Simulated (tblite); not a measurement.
**C3H8Si (SMILES C1C[SiH2]C1) at GFN2-xTB**

Aim: a structure relaxation of C3H8Si. The job is set up through a Python script.

The calculation is run with tblite 0.8.0.

6 further runs of the same task are left out: 6 set aside as unsound or not needed.

### Step 1. Starting point

C3H8Si has 12 atoms, charge 0, and is taken as a singlet. SMILES: `C1C[SiH2]C1`. Geometry: relaxed at GFN2-xTB. The run starts from this shape.

Bond lengths: C1–C2 1.543 Å, C2–Si3 1.912 Å, C1–C4 1.543 Å, Si3–C4 1.912 Å, C1–H5 1.090 Å, C1–H6 1.089 Å, C2–H7 1.089 Å, C2–H8 1.088 Å, Si3–H9 1.464 Å, Si3–H10 1.464 Å, C4–H11 1.088 Å, C4–H12 1.088 Å. Some angles: C1–C2–Si3 91.2°, C2–C1–C4 100.1°, C2–Si3–C4 76.4°, C1–C4–Si3 91.2°, C1–C2–H7 112.1°, C1–C2–H8 113.6°, Si3–C2–H7 114.4°, Si3–C2–H8 117.9°, C2–C1–H5 113.2°, C2–C1–H6 111.2°.

### Step 2. A geometry optimisation at GFN2-xTB

Contents of run.py:

```python
import json
import numpy as np
from tblite.interface import Calculator
from tblite.interface import symbols_to_numbers
from scipy.optimize import minimize

geometry = """
C     -0.866470     0.415510    -0.556760
C      0.327050     1.140590     0.099080
Si     0.998580    -0.508750     0.794780
C     -0.447350    -1.052320    -0.332250
H     -0.997990     0.668530    -1.608650
H     -1.797500     0.642680    -0.039070
H      0.973640     1.613690    -0.637990
H      0.032520     1.910900     0.808580
H      2.348640    -0.906990     0.393980
H      0.799650    -0.720980     2.229210
H     -0.139760    -1.536660    -1.257010
H     -1.231020    -1.666190     0.106100
"""
lines = [l.split() for l in geometry.strip().splitlines()]
symbols = [l[0] for l in lines]
numbers = np.array(symbols_to_numbers(symbols))
positions = np.array([l[1:4] for l in lines], float) / 0.5291772

calc = Calculator("GFN2-xTB", numbers, positions, charge=0, uhf=0)
calc.set("verbosity", 0)
calc.set("accuracy", 0.01)
last, frames, energies, grads = [None], [], [], []

def fun(x):
    calc.update(x.reshape(-1, 3))
    last[0] = calc.singlepoint(last[0])
    return float(last[0].get('energy')), last[0].get('gradient').ravel()

def show(x):
    e, g = fun(x)
    frames.append(x.reshape(-1, 3).tolist())
    energies.append(e)
    grads.append(g.reshape(-1, 3).tolist())
    print(f"{len(energies) - 1:4d} {e:16.9f} {np.abs(g).max():12.3e} {np.linalg.norm(g):12.3e}")

print("step      energy/Eh       max grad     grad norm")
show(positions.ravel())
opt = minimize(fun, positions.ravel(), jac=True, method="BFGS", callback=show, options={"gtol": 3e-05, "maxiter": 500})
print("converged:", opt.success, "-", opt.message)
fun(opt.x)
sp = last[0]
final = opt.x.reshape(-1, 3)
print("final geometry (angstrom)")
for s, p in zip(symbols, final * 0.529177210903):
    print(f"{s:<2} {p[0]:12.6f} {p[1]:12.6f} {p[2]:12.6f}")
print(f"Energy: {sp.get('energy'):.8f} Eh")
eps = np.atleast_2d(sp.get("orbital-energies")) * 27.211386
occ = np.atleast_2d(sp.get("orbital-occupations"))
filled = occ.sum(axis=0) if eps.shape[0] == 1 else occ[0]
homo = np.nonzero(filled > 0.5)[0].max()
print("  MO   occupation   energy/eV")
for i in range(max(0, homo - 4), min(eps.shape[1], homo + 5)):
    print(f"{i + 1:4d} {filled[i]:10.4f} {eps[0, i]:12.4f}")
mu = sp.get("dipole") * 2.541746
print(f"|mu|: {np.linalg.norm(mu):.4f} D, components " + " ".join(f"{c:.4f}" for c in mu))
q = sp.get("charges")
print("Charges:", " ".join(f"{s}{i + 1}={c:+.4f}" for i, (s, c) in enumerate(zip(symbols, q))))
out = {k: np.asarray(sp.get(k)).tolist() for k in ("energy", "gradient", "charges", "dipole", "orbital-energies", "orbital-occupations")}
out.update(symbols=symbols, positions=(positions * 0.529177210903).tolist(), final=final.tolist(), frames=frames, step_energies=energies, grads=grads, success=bool(opt.success))
json.dump(out, open("results.json", "w"))
```

Run with:

```console
python run.py
```

What it wrote:

```text
step      energy/Eh       max grad     grad norm
   0    -12.196332180    2.485e-04    5.520e-04
   1    -12.196332398    1.410e-04    2.609e-04
   2    -12.196332479    4.963e-05    1.470e-04
   3    -12.196332505    5.439e-05    1.396e-04
   4    -12.196332546    5.723e-05    1.341e-04
   5    -12.196332586    6.814e-05    1.331e-04
   6    -12.196332609    3.960e-05    1.109e-04
   7    -12.196332627    3.118e-05    8.385e-05
   8    -12.196332638    3.721e-05    7.916e-05
   9    -12.196332650    5.169e-05    8.330e-05
  10    -12.196332662    4.370e-05    8.170e-05
  11    -12.196332673    2.453e-05    7.481e-05
converged: True - Optimization terminated successfully.
final geometry (angstrom)
C     -0.866522     0.415590    -0.557145
C      0.327334     1.140663     0.098754
Si     0.998466    -0.508781     0.794245
C     -0.447516    -1.052379    -0.332002
H     -0.998158     0.668817    -1.608836
H     -1.797572     0.642831    -0.039396
H      0.973551     1.614437    -0.637777
H      0.033027     1.909947     0.809068
H      2.348653    -0.906964     0.394167
H      0.799277    -0.720650     2.229092
H     -0.139954    -1.536812    -1.256816
H     -1.230596    -1.666688     0.106646
Energy: -12.19633267 Eh
  MO   occupation   energy/eV
   8     2.0000     -11.8906
   9     2.0000     -11.8319
  10     2.0000     -11.2544
  11     2.0000     -10.5582
  12     2.0000     -10.2380
  13     0.0000      -5.4198
  14     0.0000      -4.5023
  15     0.0000      -4.1418
  16     0.0000      -2.0057
|mu|: 0.3176 D, components 0.2409 -0.1183 0.1699
Charges: C1=-0.0565 C2=-0.1599 Si3=+0.4594 C4=-0.1599 H5=+0.0145 H6=+0.0151 H7=+0.0161 H8=+0.0128 H9=-0.0878 H10=-0.0827 H11=+0.0161 H12=+0.0128
```

Run time: 0.54 s. Hardware: 1 thread of Arm Neoverse V1, shared host.

Steps, from the record of the run:

| step | energy from the first frame kept (eV) | largest force (eV/Å) |
| --- | --- | --- |
| 0 | 0.0000 | 0.0134 |
| 1 | 0.0000 | 0.0077 |
| 2 | 0.0000 | 0.0032 |
| 3 | 0.0000 | 0.0030 |
| 4 | 0.0000 | 0.0031 |
| 5 | 0.0000 | 0.0038 |
| 6 | 0.0000 | 0.0024 |
| 7 | 0.0000 | 0.0021 |
| 8 | 0.0000 | 0.0020 |
| 9 | 0.0000 | 0.0027 |
| 10 | 0.0000 | 0.0023 |
| 11 | 0.0000 | 0.0015 |

After the run. Bond lengths: C1–C2 1.543 Å, C2–Si3 1.912 Å, C1–C4 1.543 Å, Si3–C4 1.912 Å, C1–H5 1.090 Å, C1–H6 1.089 Å, C2–H7 1.088 Å, C2–H8 1.088 Å, Si3–H9 1.463 Å, Si3–H10 1.464 Å, C4–H11 1.088 Å, C4–H12 1.088 Å. Some angles: C1–C2–Si3 91.2°, C2–C1–C4 100.1°, C2–Si3–C4 76.4°, C1–C4–Si3 91.2°, C1–C2–H7 112.1°, C1–C2–H8 113.6°, Si3–C2–H7 114.4°, Si3–C2–H8 117.9°, C2–C1–H5 113.2°, C2–C1–H6 111.2°.

### Step 3. Results

At GFN2-xTB:

| quantity | value |
| --- | --- |
| total energy at the end | -12.19633 Eh |
| dipole moment | 0.32 D |
| HOMO energy | -10.24 eV |
| LUMO energy | -5.42 eV |
| HOMO–LUMO gap | 4.82 eV |

**Reading.** At the final geometry: Bond lengths: C1–C2 1.543 Å, C2–Si3 1.912 Å, C1–C4 1.543 Å, Si3–C4 1.912 Å, C1–H5 1.090 Å, C1–H6 1.089 Å, C2–H7 1.088 Å, C2–H8 1.088 Å, Si3–H9 1.463 Å, Si3–H10 1.464 Å, C4–H11 1.088 Å, C4–H12 1.088 Å. Some angles: C1–C2–Si3 91.2°, C2–C1–C4 100.1°, C2–Si3–C4 76.4°, C1–C4–Si3 91.2°, C1–C2–H7 112.1°, C1–C2–H8 113.6°, Si3–C2–H7 114.4°, Si3–C2–H8 117.9°, C2–C1–H5 113.2°, C2–C1–H6 111.2°. The optimisation took 11 steps and changed the energy by -0.000 eV. Mulliken charges run from -0.16 on C2 to +0.46 on Si3.
